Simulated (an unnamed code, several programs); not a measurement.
MgSiSb2, ordered on the zincblende lattice (P-4m2) with 4 atoms a cell, relaxed with r2SCAN in the unnamed code (plane waves, PAW): it is tetragonal, P-4m2 (No. 115); conventional cell a = 4.303 Å, c = 6.526 Å, 30.21 Å³ an atom. Mg has 4 Sb at 2.77 Å; Sb has 2 Si at 2.63 Å and 2 Mg at 2.77 Å; Si has 4 Sb at 2.63 Å. The cell was then scaled with its shape and fractional coordinates held, which makes it stiffer than a relaxed compression. No spin polarisation and no zero-point or thermal motion; the cell was built from a prototype and may be hypothetical.

| V (Å³/atom) | E (meV/atom) |
| --- | --- |
| 28.401 | 18.11 |
| 30.214 | 0.00 |
| 31.120 | 3.89 |
| 32.027 | 14.77 |

Q: Pass a cubic E = c₀ + c₁u + c₂u² + c₃u³, with u = V − 30.441 Å³, through these points.

A: c₀ = 0.25, c₁ = +2.217, c₂ = 4.813, c₃ = -0.2771 (meV and Å³).

Q: Where is the minimum, and what bulk modulus follows?

A: dE/du = 0 at u = -0.226, so V₀ = 30.22 Å³. B = V₀ d²E/dV² = 30.22 × (2c₂ + 6c₃u) = 30.22 × 10.001 = 302 meV/Å³, and 1 meV/Å³ is 0.16022 GPa: 48 GPa. A third-order Birch-Murnaghan fit to all five points gives 30.21 Å³ and 48 GPa.

Q: Predict the energy and the pressure at the withheld volume, 29.307 Å³.

A: With u = -1.134: E ≈ 4.33 meV and P = −dE/dV ≈ +1.56 GPa. The run gives 4.30 meV and, from its stress, +1.56 GPa.

Time and hardware: 5 of the runs behind this (r2SCAN single point; inputs of 4 atoms) needed 10 to 12 s of wall time each (median 11 s), on 2 threads of Arm Neoverse V1. Launch command: `dft run input.yaml --threads 2 --pin off --max-ram 2764MiB --backend cpu --events-out ev --progress --plain --runs-dir out`. The hosts were shared, and the unnamed code was a development build.
